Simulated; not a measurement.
# Cu3Pd: the cost of one run

Computed with an electronic-structure code (DFT PBEsol, scalar-relativistic, plane waves, PAW, unless a step's input says otherwise).

1 further run of the same task is left out (set aside as unsound or not needed).

## 1. The structure to begin with

It takes space group Pm-3m (No. 221, cubic). The conventional cell has a = 3.666 Å, b = 3.666 Å, c = 3.666 Å, α = 90.00°, β = 90.00°, γ = 90.00°. Cu (site symmetry 4/mmm) has 8 Cu at 2.59 Å and 4 Pt at 2.59 Å as nearest neighbours. Around Pt (site symmetry m-3m) lie 12 Cu at 2.59 Å.

Structure file:

```
Cu Pt
1.0
     3.66650    0.00000    0.00000
     0.00000    3.66650    0.00000
     0.00000    0.00000    3.66650
Cu Pt
3 1
Direct
  0.00000 0.50000 0.50000
  0.50000 0.00000 0.50000
  0.50000 0.50000 0.00000
  0.00000 0.00000 0.00000
```

It is the result of an earlier relaxation at this level (volume 12.32 Å³/atom; gap on the mesh: none (metal)).

## 2. Pt → Pd: the starting cell

The start of Cu3Pd: fractional positions of relaxed Cu3Pt, cell scaled by 1.004, a guess from tabulated radii.

## 3. Quick check of gap, pressure and forces (Cu3Pd)

input.yaml reads:

```yaml
crystal:
  lattice:
    - [3.6804137695, 0.0, 0.0]
    - [0.0, 3.6804137695, 0.0]
    - [0.0, 0.0, 3.6804137695]
  atoms:
    - { symbol: Cu, position: [0.0, 0.5, 0.5] }
    - { symbol: Cu, position: [0.5, 0.0, 0.5] }
    - { symbol: Cu, position: [0.5, 0.5, 0.0] }
    - { symbol: Pd, position: [0.0, 0.0, 0.0] }
basis:
  ecutwfc: 420
kpoints:
  mp_grid: { grid: [6, 6, 6] }
hamiltonian:
  xc: pbesol
scf:
  occupations: { method: gaussian, width: 0.1 }
output:
  forces: true
  stress: true
  eigenvalues: true
```

Launch:

```bash
$ dft run input.yaml --threads 1 --pin off --max-ram 2560MiB --backend cpu --events-out ev --progress --plain --runs-dir out
```

**Question.** How long does this run take on 1 thread of Arm Neoverse V1, shared host, and how much memory does it need?

About 3.2 s, with a peak of 0.33 GiB.
